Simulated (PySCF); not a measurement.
# C4H8N2O3S: the cost of one run

Programs: tblite 0.8.0 and PySCF 2.14.0. All values are calculated, for the isolated system unless a continuum is named. Atoms count from 0, parts from 1.

## 1. The system as given

18 atoms, charge 0, multiplicity 1; geometry: GFN2-xTB. Parts: 1 = atoms 0–8, `CS(=O)(=O)O`, charge 0; 2 = atoms 9–17, `c1cn[nH]c1`, charge 0.

## 2. NMR shieldings: PBE0/pcSseg-1

What the job is given:

```
{"job": {"kind": "nmr", "xc": "PBE0", "basis": "pcSseg-1", "pop": false, "iso": false}, "charge": 0, "multiplicity": 1, "parts": [{"atoms": "0-8", "charge": 0, "multiplicity": 1}, {"atoms": "9-17", "charge": 0, "multiplicity": 1}]}
C     -0.655640    -0.595300     0.210530
S      0.298670     0.917070     0.415070
O      0.169520     1.390610     1.750520
O     -0.068550     1.821770    -0.652530
O      1.763320     0.416560     0.186480
H     -1.695800    -0.357830     0.384870
H     -0.502980    -0.956240    -0.797140
H     -0.294580    -1.304770     0.941100
H      1.933510     0.240150    -0.797830
C      2.166680     0.096040    -4.608990
C      2.532440    -0.492950    -3.395630
N      1.895900     0.086790    -2.390610
N      1.132050     1.038720    -2.927140
C      1.263060     1.078260    -4.260910
H      2.512260    -0.159670    -5.588710
H      3.215950    -1.297470    -3.213350
H      0.554690     1.592820    -2.288640
H      0.724670     1.779690    -4.864570
```

Method: GIAO PBE0/pcSseg-1 NMR shielding, non-relativistic, gas phase.

Command:

```sh
> OMP_NUM_THREADS=1 python cluster_run.py task.json out
```

This one command runs all jobs of the session in turn.

**Question.** How long does this first job take on 1 thread of Arm Neoverse N1, shared host, and how much memory does it need?

About 65 s, with a peak of 0.97 GiB.
